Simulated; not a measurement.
# TlBi3: one candidate structure

Aim: relax TlBi3 from this start, Ni3Sn (D0_19) type (P6_3/mmc, No. 194), and see where it ends.

Computed with an electronic-structure code (DFT PBE, scalar-relativistic, plane waves, PAW, unless a step's input says otherwise).

## Step 1: The starting structure

It takes space group P6_3/mmc (No. 194, hexagonal). The conventional cell has a = 7.181 Å, b = 7.181 Å, c = 5.764 Å, α = 90.00°, β = 90.00°, γ = 120.00°. Tl (site symmetry -6m2) has 12 Bi at 3.55 to 3.59 Å as nearest neighbours. Around Bi (site symmetry mm2) lie 4 Tl at 3.55 to 3.59 Å and 8 Bi at 3.55 to 3.60 Å.

As a file:

```
CELL_PARAMETERS angstrom
7.18091 0.00000 0.00000
-3.59046 6.21885 0.00000
0.00000 0.00000 5.76379
ATOMIC_POSITIONS crystal
Tl 0.33333 0.66667 0.25000
Tl 0.66667 0.33333 0.75000
Bi 0.83300 0.66600 0.25000
Bi 0.16700 0.83300 0.75000
Bi 0.33400 0.16700 0.25000
Bi 0.16700 0.33400 0.75000
Bi 0.83300 0.16700 0.25000
Bi 0.66600 0.83300 0.75000
```

## Step 2: Quick check of gap, pressure and forces

Input file input.yaml:

```yaml
crystal:
  lattice:
    - [7.1809128963, 0.0, 0.0]
    - [-3.5904564482, 6.2188529906, 0.0]
    - [0.0, 0.0, 5.763790559]
  atoms:
    - { symbol: Tl, position: [0.3333333333, 0.6666666667, 0.25] }
    - { symbol: Tl, position: [0.6666666667, 0.3333333333, 0.75] }
    - { symbol: Bi, position: [0.833, 0.666, 0.25] }
    - { symbol: Bi, position: [0.167, 0.833, 0.75] }
    - { symbol: Bi, position: [0.334, 0.167, 0.25] }
    - { symbol: Bi, position: [0.167, 0.334, 0.75] }
    - { symbol: Bi, position: [0.833, 0.167, 0.25] }
    - { symbol: Bi, position: [0.666, 0.833, 0.75] }
basis:
  ecutwfc: 420
kpoints:
  mp_grid: { grid: [3, 3, 4] }
hamiltonian:
  xc: pbe
scf:
  occupations: { method: gaussian, width: 0.1 }
  lower_state_search: "off"
output:
  forces: true
  stress: true
  eigenvalues: true
```

Launch:

```
$ dft run input.yaml --threads 1 --pin off --max-ram 2560MiB --backend cpu --events-out ev --progress --plain --runs-dir out
```

The log of the run, shortened:

```text
Warning: RAYON_NUM_THREADS=1 ignored (pool sized by the plan → 1); use --threads N
[...]
Pseudopotentials: kind: paw
Pseudopotential: Tl, paw, valence charge 13, recommended cutoff 420 eV (normal), Tl.paw
Pseudopotential: Bi, paw, valence charge 15, recommended cutoff 420 eV (normal), Bi.paw
Functional definition: PBE
[...]
Crystal: 8 atoms, lattice volume = 257.394 Å³
Basis set: ecut = 420 eV, 5017 PW (Γ), exchange–correlation on 96×96×80 points (8 copies of the dense FFT grid, shifted against one another)
Bands: 70, of which v1, the nominal top of the filled ones, is band 58 counted from 1 (57 counted from 0)
Symmetry: 24 space group operations
Space group: P63/mmc (ITA 194), of the structure as read, at distance tolerance 6.4e-5 Å
[...]
Entropy (-TS):   -0.046535 eV (-5.817 meV/atom)
Fermi energy:    10.610100 eV
[...]
--- Forces (eV/Å), atoms counted from 1 ---
  atom   1  Tl     0.00000000    -0.00000000    -0.00000000
  atom   2  Tl    -0.00000000     0.00000000     0.00000000
  atom   3  Bi    -0.00000000     0.17825783    -0.00000000
  atom   4  Bi    -0.15437581     0.08912891     0.00000000
  atom   5  Bi    -0.15437581    -0.08912891    -0.00000000
  atom   6  Bi     0.00000000    -0.17825783     0.00000000
  atom   7  Bi     0.15437581    -0.08912891     0.00000000
  atom   8  Bi     0.15437581     0.08912891     0.00000000
[...]
--- Stress (GPa, compression-positive) ---
        0.086655      -0.000000       0.000000
       -0.000000       0.086655       0.000000
        0.000000       0.000000      -0.026590
  P = ⅓ Tr σ = 0.0489 GPa (0.489 kbar)
--- Band table (eV; the first three rows and the last of 9) ---
[...]
```

Wall time 9.2 s (1 thread of Arm Neoverse V2, shared host); peak memory 0.52 GiB.

From the probe: pressure 0.0 GPa, largest force 0.18 eV/Å, gap on this mesh none (metal). The gap decides the next run's mesh: 6×6×8 points.

[end of part 1 of 3]
